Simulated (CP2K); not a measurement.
**CHF3O3S (triflic acid): PBE/DZVP-MOLOPT-SR-GTH (core potential)**

Aim: the energy change on altering one bond length of CHF3O3S (triflic acid) at PBE/DZVP-MOLOPT-SR-GTH (core potential), from 2 runs. 

Program for the calculation: CP2K 2026.2.

### Step 1. Starting point

The species is CHF3O3S (9 atoms), meant as a singlet with charge 0. SMILES: `O=S(=O)(O)C(F)(F)F`. Geometry: relaxed at PBE0-D4/def2-TZVP. This is one conformer, not always the lowest.

Bond lengths: O1–S2 1.422 Å, S2–O3 1.414 Å, S2–O4 1.577 Å, S2–C5 1.848 Å, C5–F6 1.327 Å, C5–F7 1.320 Å, C5–F8 1.319 Å, O4–H9 0.968 Å. Some angles: O1–S2–O3 123.8°, O1–S2–O4 109.3°, O1–S2–C5 106.8°, O3–S2–O4 107.4°, O3–S2–C5 107.2°, O4–S2–C5 99.5°, S2–C5–F6 109.4°, S2–C5–F7 108.8°, S2–C5–F8 110.4°, F6–C5–F7 109.4°.

### Step 2. A single-point energy at PBE/DZVP-MOLOPT-SR-GTH (core potential)

The input, qs.inp:

```
&GLOBAL
   PROJECT qs
   RUN_TYPE ENERGY
   PRINT_LEVEL MEDIUM
&END

&FORCE_EVAL
   METHOD QUICKSTEP
   &DFT
      BASIS_SET_FILE_NAME BASIS_MOLOPT
      POTENTIAL_FILE_NAME GTH_POTENTIALS
      &QS
         METHOD GPW
         EPS_DEFAULT 1.0E-10
      &END
      &MGRID
         CUTOFF 400
         REL_CUTOFF 50
         NGRIDS 4
      &END
      &POISSON
         PERIODIC NONE
         POISSON_SOLVER MULTIPOLE
      &END
      &SCF
         SCF_GUESS ATOMIC
         EPS_SCF 1.0E-06
         MAX_SCF 30
         &OT
            MINIMIZER DIIS
            PRECONDITIONER FULL_SINGLE_INVERSE
         &END
         &OUTER_SCF
            EPS_SCF 1.0E-06
            MAX_SCF 10
         &END
      &END
      &XC
         &XC_FUNCTIONAL PBE
         &END
      &END
      &PRINT
         &MOMENTS
            PERIODIC F
            REFERENCE COM
            MAX_MOMENT 1
         &END
         &MO_CUBES
            NLUMO 5
            NHOMO -1
            WRITE_CUBE F
         &END
         &HIRSHFELD OFF
         &END
      &END
   &END
   &SUBSYS
      &CELL
         ABC 9.6 10.6 10.5
         PERIODIC NONE
      &END
      &COORD
         O      6.091905     4.736085     6.025200
         S      4.927515     4.539015     5.233830
         O      4.773495     3.480305     4.309490
         O      3.656275     4.540005     6.167580
         C      4.632145     6.114685     4.314230
         F      4.552455     7.119695     5.177640
         F      5.643395     6.322075     3.491950
         F      3.508095     6.041785     3.627170
         H      3.875845     4.967955     7.008050
      &END
      &KIND O
         BASIS_SET DZVP-MOLOPT-SR-GTH-q6
         POTENTIAL GTH-PBE-q6
      &END
      &KIND S
         BASIS_SET DZVP-MOLOPT-SR-GTH-q6
         POTENTIAL GTH-PBE-q6
      &END
      &KIND C
         BASIS_SET DZVP-MOLOPT-SR-GTH-q4
         POTENTIAL GTH-PBE-q4
      &END
      &KIND F
         BASIS_SET DZVP-MOLOPT-SR-GTH-q7
         POTENTIAL GTH-PBE-q7
      &END
      &KIND H
         BASIS_SET DZVP-MOLOPT-SR-GTH-q1
         POTENTIAL GTH-PBE-q1
      &END
   &END
&END
```

Run with:

```
$ OMP_NUM_THREADS=1 cp2k.psmp -i qs.inp > qs.out 2>&1
```

Output:

```text
CP2K| version string:                                       CP2K version 2026.2
[...]
 GLOBAL| Method name                                                        CP2K
[...]
 GLOBAL| Run type                                                         ENERGY
[...]
 DFT| Spin restricted Kohn-Sham (RKS) calculation                            RKS
 DFT| Multiplicity                                                             1
[...]
 DFT| Charge                                                                   0
[...]
 FUNCTIONAL| PBE:
 QS| Method:                                                                 GPW
[...]
 QS| Density cutoff [a.u.]:                                                200.0
[...]
 QS| Relative density cutoff [a.u.]:                                        25.0
[...]
                             - Atoms:                                          9
[...]
                             - Spherical basis functions:                    109
[...]
 Number of electrons:                                                         50
[...]
     1 OT DIIS     0.80E-01    1.1     0.12582493      -132.3005228645 -1.32E+02
[...]
     8 OT DIIS     0.80E-01    1.2     0.00000091      -137.2632365763 -1.40E-09
  *** SCF run converged in     8 steps ***
[...]
  Overlap energy of the core charge distribution:               0.00000100410624
  Self energy of the core charge distribution:               -356.44095487033792
  Core Hamiltonian energy:                                    100.66445804414194
  Hartree energy:                                             147.57203721763247
  Exchange-correlation energy:                                -29.05877797187955
  Total energy:                                              -137.26323657633679
[...]
                     Mulliken Population Analysis
 #  Atom  Element  Kind  Atomic population                           Net charge
       1     O        1          6.305843                             -0.305843
       2     S        2          5.258361                              0.741639
       3     O        1          6.277573                             -0.277573
       4     O        1          6.259025                             -0.259025
       5     C        3          3.834593                              0.165407
       6     F        4          7.093476                             -0.093476
       7     F        4          7.078151                             -0.078151
       8     F        4          7.078078                             -0.078078
       9     H        5          0.814899                              0.185101
 # Total charge                             50.000000                  0.000000
[...]
  Dipole moment [Debye]
    X= -0.1233434E+01 Y=  0.1522942E+01 Z=  0.1777957E+01  Total=      2.6460997
[...]
 HOMO - LUMO gap [eV] :    8.032384
 ENERGY| Total FORCE_EVAL ( QS ) energy [hartree]           -137.263236576336794
[...]
```

Run time: 45 s. Hardware: 1 thread of Arm Neoverse V1, shared host; peak memory 0.81 GiB.

### Step 3. The distorted shape

The input, gas.inp:

```
&GLOBAL
  PROJECT_NAME gas
  RUN_TYPE ENERGY
  PRINT_LEVEL MEDIUM
&END GLOBAL

&FORCE_EVAL
  METHOD Quickstep
  &DFT
    BASIS_SET_FILE_NAME BASIS_MOLOPT
    POTENTIAL_FILE_NAME GTH_POTENTIALS
    &QS
      METHOD GPW
      EPS_DEFAULT 1.0E-10
    &END QS
    &MGRID
      CUTOFF 400
      REL_CUTOFF 50
      NGRIDS 4
    &END MGRID
    &POISSON
      PERIODIC NONE
      POISSON_SOLVER MULTIPOLE
    &END POISSON
    &SCF
      SCF_GUESS ATOMIC
      EPS_SCF 1.0E-06
      MAX_SCF 150
      ADDED_MOS 5
      &DIAGONALIZATION
        ALGORITHM STANDARD
      &END DIAGONALIZATION
      &MIXING
        METHOD BROYDEN_MIXING
        ALPHA 0.3
        NBUFFER 8
      &END MIXING
    &END SCF
    &XC
      &XC_FUNCTIONAL PBE
      &END XC_FUNCTIONAL
    &END XC
    &PRINT
      &MOMENTS
        PERIODIC F
        REFERENCE COM
        MAX_MOMENT 1
      &END MOMENTS
      &MO ON
        ENERGIES T
        OCCUPATION_NUMBERS T
        NDIGITS 6
        &EACH
          QS_SCF 0
        &END EACH
        ADD_LAST NUMERIC
      &END MO
      &HIRSHFELD OFF
      &END HIRSHFELD
    &END PRINT
  &END DFT
  &SUBSYS
    &CELL
      ABC 9.7 11.1 10.8
      PERIODIC NONE
    &END CELL
    &COORD
      SCALED T
      O    0.63775376   0.42790360   0.58455023
      S    0.51771356   0.41014955   0.51127523
      O    0.50183521   0.31477027   0.42568819
      O    0.38665789   0.41023874   0.59773356
      C    0.47812768   0.59468829   0.40058218
      F    0.46991222   0.68522973   0.48052755
      F    0.58238026   0.61337207   0.32444514
      F    0.36224624   0.58812072   0.33696551
      H    0.40929397   0.44879279   0.67555486
    &END COORD
    &KIND O
      BASIS_SET DZVP-MOLOPT-SR-GTH-q6
      POTENTIAL GTH-PBE-q6
    &END KIND
    &KIND S
      BASIS_SET DZVP-MOLOPT-SR-GTH-q6
      POTENTIAL GTH-PBE-q6
    &END KIND
    &KIND C
      BASIS_SET DZVP-MOLOPT-SR-GTH-q4
      POTENTIAL GTH-PBE-q4
    &END KIND
    &KIND F
      BASIS_SET DZVP-MOLOPT-SR-GTH-q7
      POTENTIAL GTH-PBE-q7
    &END KIND
    &KIND H
      BASIS_SET DZVP-MOLOPT-SR-GTH-q1
      POTENTIAL GTH-PBE-q1
    &END KIND
  &END SUBSYS
&END FORCE_EVAL
```

Run with:

```
$ OMP_NUM_THREADS=1 cp2k.psmp -i gas.inp -o gas.out
```

Output, shortened:

```text
CP2K| version string:                                       CP2K version 2026.2
[...]
 GLOBAL| Method name                                                        CP2K
[...]
 GLOBAL| Run type                                                         ENERGY
[...]
 DFT| Spin restricted Kohn-Sham (RKS) calculation                            RKS
 DFT| Multiplicity                                                             1
[...]
 DFT| Charge                                                                   0
[...]
 FUNCTIONAL| PBE:
 QS| Method:                                                                 GPW
[...]
 QS| Density cutoff [a.u.]:                                                200.0
[...]
 QS| Relative density cutoff [a.u.]:                                        25.0
[...]
                             - Atoms:                                          9
[...]
                             - Spherical basis functions:                    109
[...]
 Number of electrons:                                                         50
[...]
     1 NoMix/Diag. 0.30E+00    1.4     1.07944539      -137.5339721453 -1.38E+02
[...]
    20 Broy./Diag. 0.30E+00    1.9     0.00000059      -137.2257834463 -6.98E-06
  *** SCF run converged in    20 steps ***
[...]
  Overlap energy of the core charge distribution:               0.00000100345344
  Self energy of the core charge distribution:               -356.44095487033792
  Core Hamiltonian energy:                                    100.35391390515947
  Hartree energy:                                             147.79815891693258
  Exchange-correlation energy:                                -28.93690240151737
  Total energy:                                              -137.22578344630978
[...]
                     Mulliken Population Analysis
 #  Atom  Element  Kind  Atomic population                           Net charge
       1     O        1          6.305691                             -0.305691
       2     S        2          5.331524                              0.668476
       3     O        1          6.275895                             -0.275895
       4     O        1          6.251556                             -0.251556
[...]
  Dipole moment [Debye]
    X= -0.1216650E+01 Y=  0.1508997E+01 Z=  0.1773328E+01  Total=      2.6271657
 ENERGY| Total FORCE_EVAL ( QS ) energy [hartree]           -137.225783446309777
[...]
```

It took 37 s on 1 thread of Arm Neoverse V1, shared host; peak memory 1.6 GiB.

### Step 4. What came out

At PBE/DZVP-MOLOPT-SR-GTH (core potential):

| quantity | value |
| --- | --- |
| first shape: total energy | -137.26324 Eh |
| first shape: dipole moment | 2.65 D |
| first shape: HOMO energy | -8.34 eV |
| first shape: LUMO energy | -0.31 eV |
| first shape: HOMO–LUMO gap | 8.03 eV |
| distorted shape: total energy | -137.22578 Eh |
| distorted shape: dipole moment | 2.63 D |
| distorted shape: HOMO energy | -7.33 eV |
| distorted shape: LUMO energy | -3.24 eV |
| distorted shape: HOMO–LUMO gap | 4.08 eV |
| energy change with the S2–C5 bond stretched from 1.848 to 2.403 Å | 1.019 eV |

What this shows: With the S2–C5 bond stretched from 1.848 to 2.403 Å the energy rises by 1.02 eV (24 kcal/mol). The first shape isn't relaxed at this level, so the change isn't measured from a minimum.
